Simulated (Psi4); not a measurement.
# triplet BGeSiH4F: levels of theory compared

Wanted: a comparison of 3 runs (U-revPBE/def2-SVP, UPBE/def2-SVP, USVWN5/def2-SVP) of triplet BGeSiH4F. 

The calculation is run with Psi4 1.11.

### Step 1. The molecule

The species is BGeSiH4F (8 atoms), meant as a triplet with charge 0. As SMILES of the parent species, `F[SiH]1[BH][GeH2]1`. The coordinates come from a PBE0-D4/def2-TZVP relaxation. That shape belongs to the parent species and isn't relaxed for this state.

Bond lengths: F1–Si2 1.593 Å, Si2–B3 1.853 Å, B3–Ge4 1.921 Å, Si2–H5 1.480 Å, B3–H6 1.187 Å, Ge4–H7 1.537 Å, Ge4–H8 1.538 Å. Angles: F1–Si2–B3 128.9°, Si2–B3–Ge4 100.3°, F1–Si2–H5 105.5°, B3–Si2–H5 125.6°, Si2–B3–H6 133.1°, Ge4–B3–H6 126.6°, B3–Ge4–H7 123.7°, B3–Ge4–H8 127.8°, H7–Ge4–H8 108.5°. A long bond or contact: Si2–Ge4 2.898 Å.

### Step 2. Energy and gradient at U-revPBE/def2-SVP (run 1)

Input file job.dat:

```
memory 1600 mb

molecule geom {
  0 3
  F     -2.802200    -0.097000     1.042600
  Si    -1.254200    -0.152100     0.669600
  B     -0.400100     0.469700    -0.853200
  Ge     1.417000    -0.002300    -0.444500
  H     -0.596000    -0.820500     1.814600
  H     -0.786100     1.014100    -1.834400
  H      1.843400    -0.708900     0.852500
  H      2.670300     0.239800    -1.303100
  symmetry c1
}

set {
  reference uks
  puream true
  e_convergence 1e-09
  d_convergence 1e-08
  scf_type pk
  dft_radial_points 99
  dft_spherical_points 590
  maxiter 100
}

energy_value, wavefunction = gradient("revpbe/def2-SVP", return_wfn=True)
oeprop(wavefunction, "WIBERG_LOWDIN_INDICES", "LOWDIN_CHARGES", "DIPOLE")
```

On the command line:

```sh
$ psi4 job.dat job.out -n 1
```

job.out:

```text
[...]
  Running in c1 symmetry.
[...]
  Nuclear repulsion =  285.399266648109574
[...]
  Multiplicity = 3
[...]
  Nalpha       = 33
  Nbeta        = 31
[...]
    Number of basis functions: 98
[...]
   @UKS iter   1: -2491.12683141575235   -1.49304e+00   2.55724e-02 ADIIS/DIIS
[...]
   @UKS iter  16: -2492.79733840267363   -1.36424e-12   2.55002e-09 DIIS
[...]
   @S^2 Observed:                2.008001472E+00
[...]
    Orbital Energies [Eh]
    ---------------------
    Alpha Occupied:
       1A   -397.041133     2A    -65.457771     3A    -49.152844
       4A    -43.773135     5A    -43.770837     6A    -43.770250
       7A    -24.276386     8A     -6.545404     9A     -5.973938
      10A     -5.102931    11A     -4.193040    12A     -4.187714
      13A     -4.186082    14A     -3.515338    15A     -3.513325
      16A     -3.507125    17A     -1.095989    18A     -1.093570
      19A     -1.092588    20A     -1.090977    21A     -1.090230
      22A     -1.076060    23A     -0.557844    24A     -0.486560
      25A     -0.430198    26A     -0.403326    27A     -0.388736
      28A     -0.375517    29A     -0.319292    30A     -0.302188
      31A     -0.275747    32A     -0.241799    33A     -0.136825
[...]
  @UKS Final Energy: -2492.79733840267363
   => Energetics <=
    Nuclear Repulsion Energy =            285.3992666481095739
    One-Electron Energy =               -4038.3536595826317352
    Two-Electron Energy =                1375.8675496682162702
    DFT Exchange-Correlation Energy =    -115.7104951363676264
    Empirical Dispersion Energy =           0.0000000000000000
    VV10 Nonlocal Energy =                  0.0000000000000000
    Total Energy =                      -2492.7973384026736312
[...]
  -Total Gradient:
     Atom            X                  Y                   Z
    ------   -----------------  -----------------  -----------------
       1        0.039097248329    -0.002166393802    -0.007703268420
       2        0.002439904844     0.006904392750    -0.014497544746
       3        0.017197181925    -0.008355676545     0.011571763714
       4       -0.057311213210     0.005170059133     0.006961793138
       5       -0.003598764075     0.002450793912    -0.003844940175
       6        0.003423395353    -0.004461067999     0.008032416304
       7        0.000266727849     0.001684384523    -0.003502669680
       8       -0.001517468180    -0.001234330967     0.003003781365
[...]
 Multipole Moments:
 ------------------------------------------------------------------------------------
     Multipole            Electronic (a.u.)      Nuclear  (a.u.)        Total (a.u.)
 ------------------------------------------------------------------------------------
 L = 1.  Multiply by 2.5417464519 to convert [e a0] to [Debye]
 Dipole X            :          6.6913473           -6.5127168            0.1786306
 Dipole Y            :          0.6068638           -0.6722975           -0.0654337
 Dipole Z            :         -3.2641771            3.3397101            0.0755329
 Magnitude           :                                                    0.2046843
[...]
```

Wall time 28 s (1 thread of Intel Xeon 6975P-C (Granite Rapids), shared host); peak memory 0.72 GiB.

### Step 3. Energy and forces at UPBE/def2-SVP (run 2)

Input file input.dat:

```
memory 1600 mb

molecule molecule1 {
  0 3
  F     -2.802200    -0.097000     1.042600
  Si    -1.254200    -0.152100     0.669600
  B     -0.400100     0.469700    -0.853200
  Ge     1.417000    -0.002300    -0.444500
  H     -0.596000    -0.820500     1.814600
  H     -0.786100     1.014100    -1.834400
  H      1.843400    -0.708900     0.852500
  H      2.670300     0.239800    -1.303100
  units angstrom
  symmetry c1
  no_reorient
  no_com
}

set basis def2-SVP
set reference uks
set puream true
set e_convergence 1e-09
set d_convergence 1e-08
set scf_type pk
set dft_radial_points 99
set dft_spherical_points 590
set maxiter 100

e_tot, wfn = gradient("pbe", return_wfn=True)
oeprop(wfn, "WIBERG_LOWDIN_INDICES", "MAYER_INDICES", "MULLIKEN_CHARGES")
print_variables()
```

On the command line:

```sh
$ psi4 -i input.dat -o output.dat -n 1
```

output.dat (excerpt; [...] marks lines left out):

```text
[...]
  Running in c1 symmetry.
[...]
  Nuclear repulsion =  285.399266648109574
[...]
  Multiplicity = 3
[...]
  Nalpha       = 33
  Nbeta        = 31
[...]
    Number of basis functions: 98
[...]
   @UKS iter   1: -2490.76765704527588   -1.47095e+00   2.56190e-02 ADIIS/DIIS
[...]
   @UKS iter  16: -2492.45082931653224   -9.09495e-13   2.37110e-09 DIIS
[...]
   @S^2 Observed:                2.006735858E+00
[...]
  @UKS Final Energy: -2492.45082931653224
   => Energetics <=
    Nuclear Repulsion Energy =            285.3992666481095739
    One-Electron Energy =               -4038.2850084885153592
    Two-Electron Energy =                1375.7806618433646690
    DFT Exchange-Correlation Energy =    -115.3457493194909205
    Empirical Dispersion Energy =           0.0000000000000000
    VV10 Nonlocal Energy =                  0.0000000000000000
    Total Energy =                      -2492.4508293165322357
[...]
 Multipole Moments:
 ------------------------------------------------------------------------------------
     Multipole            Electronic (a.u.)      Nuclear  (a.u.)        Total (a.u.)
 ------------------------------------------------------------------------------------
 L = 1.  Multiply by 2.5417464519 to convert [e a0] to [Debye]
 Dipole X            :         -6.7961440            6.9853726            0.1892286
 Dipole Y            :          1.8273672           -1.8953953           -0.0680281
 Dipole Z            :          0.4604707           -0.3828585            0.0776122
 Magnitude           :                                                    0.2155433
[...]
  -Total Gradient:
     Atom            X                  Y                   Z
    ------   -----------------  -----------------  -----------------
       1        0.034943319193    -0.001996790717    -0.006747989329
       2        0.004127816811     0.006033882341    -0.013274360027
       3        0.016121081038    -0.007180224107     0.009502494648
       4       -0.054834828197     0.004795551604     0.006969741245
       5       -0.003613337468     0.002326704031    -0.003593283583
       6        0.003234239770    -0.004251804538     0.007668493054
       7        0.000751153027     0.001358923184    -0.002991997538
       8       -0.000732784719    -0.001093922411     0.002487731637
[...]
  Mulliken Charges: (a.u.)
   Center  Symbol    Alpha    Beta     Spin     Total
       1     F     4.65026  4.60718  0.04308 -0.25744
[...]
```

It took 28 s on 1 thread of Intel Xeon 6975P-C (Granite Rapids), shared host; peak memory 0.72 GiB.

### Step 4. A single-point energy at USVWN5/def2-SVP (run 3)

Input file job.py:

```python
import psi4

psi4.set_memory('1600 MB')
psi4.set_num_threads(1)
psi4.core.set_output_file('output.dat', False)

mol = psi4.geometry("""
0 3
F     -2.802200    -0.097000     1.042600
Si    -1.254200    -0.152100     0.669600
B     -0.400100     0.469700    -0.853200
Ge     1.417000    -0.002300    -0.444500
H     -0.596000    -0.820500     1.814600
H     -0.786100     1.014100    -1.834400
H      1.843400    -0.708900     0.852500
H      2.670300     0.239800    -1.303100
symmetry c1
no_reorient
no_com
""")

psi4.set_options({
    'basis': 'def2-SVP',
    'reference': 'uks',
    'puream': True,
    'e_convergence': 1e-09,
    'd_convergence': 1e-08,
    'scf_type': 'pk',
    'dft_radial_points': 99,
    'dft_spherical_points': 590,
    'maxiter': 100,
})

E, wfn = psi4.energy("scf", dft_functional={"name": "SVWN5", "x_functionals": {"LDA_X": {}}, "c_functionals": {"LDA_C_VWN": {}}}, return_wfn=True)
print('E =', round(E, 9))
for k, v in sorted(psi4.core.scalar_variables().items()):
    print(f'{k:45s} {v:18.10f}')
```

On the command line:

```sh
$ python job.py
```

output.dat:

```text
[...]
  Running in c1 symmetry.
[...]
  Nuclear repulsion =  285.399266648109574
[...]
  Multiplicity = 3
[...]
  Nalpha       = 33
  Nbeta        = 31
[...]
    Number of basis functions: 98
[...]
   @UKS iter   1: -2486.09745018682315   -1.41268e+00   2.57115e-02 ADIIS/DIIS
[...]
   @UKS iter  15: -2487.80945324128152   -5.00222e-12   5.56762e-09 DIIS
[...]
   @S^2 Observed:                2.003150675E+00
[...]
    Orbital Energies [Eh]
    ---------------------
    Alpha Occupied:
       1A   -396.277142     2A    -65.146802     3A    -49.075481
       4A    -43.760640     5A    -43.758533     6A    -43.758018
       7A    -24.099486     8A     -6.453581     9A     -5.946550
      10A     -5.067880    11A     -4.186033    12A     -4.181112
      13A     -4.179653    14A     -3.514833    15A     -3.513770
      16A     -3.507658    17A     -1.109963    18A     -1.107523
      19A     -1.106647    20A     -1.105792    21A     -1.104983
      22A     -1.069145    23A     -0.562307    24A     -0.495028
      25A     -0.434776    26A     -0.412112    27A     -0.399159
      28A     -0.382818    29A     -0.323450    30A     -0.305642
      31A     -0.282356    32A     -0.243847    33A     -0.138431
[...]
  @UKS Final Energy: -2487.80945324128152
   => Energetics <=
    Nuclear Repulsion Energy =            285.3992666481095739
    One-Electron Energy =               -4037.9900041596997653
    Two-Electron Energy =                1375.4100554767151152
    DFT Exchange-Correlation Energy =    -110.6287712064063413
    Empirical Dispersion Energy =           0.0000000000000000
    VV10 Nonlocal Energy =                  0.0000000000000000
    Total Energy =                      -2487.8094532412815170
[...]
 Multipole Moments:
 ------------------------------------------------------------------------------------
     Multipole            Electronic (a.u.)      Nuclear  (a.u.)        Total (a.u.)
 ------------------------------------------------------------------------------------
 L = 1.  Multiply by 2.5417464519 to convert [e a0] to [Debye]
 Dipole X            :         -6.7614324            6.9853726            0.2239402
 Dipole Y            :          1.8179532           -1.8953953           -0.0774421
 Dipole Z            :          0.4691693           -0.3828585            0.0863107
 Magnitude           :                                                    0.2521826
[...]
```

Standard output:

```text
E = -2487.809453241
CURRENT ENERGY                                  -2487.8094532413
CURRENT REFERENCE ENERGY                        -2487.8094532413
DD SOLVATION ENERGY                                 0.0000000000
DFT FUNCTIONAL TOTAL ENERGY                     -2487.8094532413
DFT TOTAL ENERGY                                -2487.8094532413
DFT VV10 ENERGY                                     0.0000000000
DFT XC ENERGY                                    -110.6287712064
GRID ELECTRONS ALPHA                               32.9999997975
GRID ELECTRONS BETA                                30.9999998446
GRID ELECTRONS TOTAL                               63.9999996421
NUCLEAR REPULSION ENERGY                          285.3992666481
ONE-ELECTRON ENERGY                             -4037.9900041597
PCM POLARIZATION ENERGY                             0.0000000000
PE ENERGY                                           0.0000000000
SCF ITERATION ENERGY                            -2487.8094532413
SCF ITERATIONS                                     15.0000000000
SCF TOTAL ENERGY                                -2487.8094532413
TWO-ELECTRON ENERGY                              1375.4100554767
XC GRID RADIAL POINTS                              99.0000000000
XC GRID SPHERICAL POINTS                          590.0000000000
XC GRID TOTAL POINTS                           441167.0000000000
```

Run time: 14 s. Hardware: 1 thread of Intel Xeon 6975P-C (Granite Rapids), shared host; peak memory 0.65 GiB.

### Step 5. All runs side by side

| run | level | properties | task | energy (Eh) | dipole moment (D) | HOMO energy (eV) | ⟨S²⟩ | wall time |
| --- | --- | --- | --- | --- | --- | --- | --- | --- |
| 1 | U-revPBE/def2-SVP | (wiberg, lowdin, dipole) | gradient | -2492.797338 | 0.52 | -3.72 | 2.008 | 28 s |
| 2 | UPBE/def2-SVP | (wiberg, mayer, mulliken) | gradient | -2492.450829 | 0.55 | -3.75 | 2.007 | 28 s |
| 3 | USVWN5/def2-SVP | – | energy | -2487.809453 | 0.64 | -3.77 | 2.003 | 14 s |

### Step 6. Results

| quantity | value |
| --- | --- |
| run 3: total energy | -2487.80945 Eh |
| run 3: dipole moment | 0.64 D |
| run 3: HOMO energy (highest over α and β) | -3.77 eV |
| run 3: ⟨S²⟩ | 2.003 |

In words: The dipole moment (its size) runs from 0.52 D (U-revPBE/def2-SVP) to 0.64 D (USVWN5/def2-SVP). Totals of different functionals can't be ranked against each other. All runs together took 69 s, the longest 28 s.
